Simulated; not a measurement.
# AgAu: the cost of one run

Computed with an electronic-structure code (DFT PBE, scalar-relativistic, plane waves, PAW, unless a step's input says otherwise).

**1. Starting point**

It takes space group R-3m (No. 166, trigonal). The conventional cell has a = 2.915 Å, b = 2.915 Å, c = 14.192 Å, α = 90.00°, β = 90.00°, γ = 120.00°. Ag (site symmetry -3m) has 6 Au at 2.90 Å and 6 Ag at 2.92 Å as nearest neighbours. Au (site symmetry -3m) is surrounded by 6 Ag at 2.90 Å and 6 Au at 2.92 Å.

Structure file:

```
CELL_PARAMETERS angstrom
1.45759 0.84154 4.73064
-1.45759 0.84154 4.73064
0.00000 -1.68308 4.73064
ATOMIC_POSITIONS crystal
Ag 0.00000 0.00000 0.00000
Au 0.50000 0.50000 0.50000
```

Source of the structure: the Materials Project (structure only).

**2. Probe: one point at the start**

input.yaml

```yaml
crystal:
  lattice:
    - [1.4575878671, 0.8415387474, 4.7306410783]
    - [-1.4575878671, 0.8415387474, 4.7306410783]
    - [0.0, -1.6830774949, 4.7306410783]
  atoms:
    - { symbol: Ag, position: [0.0, 0.0, 0.0] }
    - { symbol: Au, position: [0.5, 0.5, 0.5] }
basis:
  ecutwfc: 420
kpoints:
  mp_grid: { grid: [9, 9, 9] }
hamiltonian:
  xc: pbe
scf:
  occupations: { method: gaussian, width: 0.1 }
output:
  forces: true
  stress: true
  eigenvalues: true
```

Q: Estimate wall time and peak memory on 1 thread of an Arm CPU, shared host.

About 2.8 s, with a peak of 0.34 GiB.
